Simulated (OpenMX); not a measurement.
Crystal: MoSe.

```
Mo Se
1.0
     3.47067    0.00000    0.00000
    -1.73533    3.00569    0.00000
     0.00000    0.00000    4.37280
Mo Se
1 1
Cartesian
  1.7353 1.0019 0.1113
  0.0000 2.0038 0.5179
```

The cell was built by a generator and needn't be a form met in nature.

Base run:

```yaml
Program: OpenMX 3.8.5
Functional: PBE
Potentials_or_basis: OpenMX 2013 PBE set, Mo7.0-s3p2d2, Se7.0-s3p2d2, grid cutoff 400 Ry
k_mesh: 7 × 7 × 5
Occupations: fermi-dirac, width 0.05 eV
Spin: no spin polarisation
```

Its results: pressure 74.8 GPa; largest force 7.331 eV/Å.

Task: The run is repeated on the same cell with these changes: functional from PBE to LDA; potentials or basis from OpenMX 2013 PBE set, Mo7.0-s3p2d2, Se7.0-s3p2d2, grid cutoff 400 Ry to OpenMX 2013 LDA set, Mo7.0-s3p2d2, Se7.0-s3p2d2, grid cutoff 400 Ry. What comes out?

Result: Pressure 67.5 GPa; largest force 6.865 eV/Å.

Caveats: the pressure on the cell as given is tens of GPa; the basis of atomic orbitals isn't converged, which shifts pressures, moduli and gaps; forces of over 1 eV/Å show positions far from the minimum, so gaps and moduli don't describe the material at rest; this functional lacks dispersion, which binds the layers, so the pressure and a relaxed spacing across them are unreliable (some runs).

Wall times with 2 atoms in the input: LDA band structure, 55 s; PBE band structure, 57 s. They ran on one thread of Arm Neoverse V2. Launch command: `openmx MoSe.dat -nt 1 > MoSe.std`. This isn't a like-for-like benchmark. The hosts were shared with other jobs.
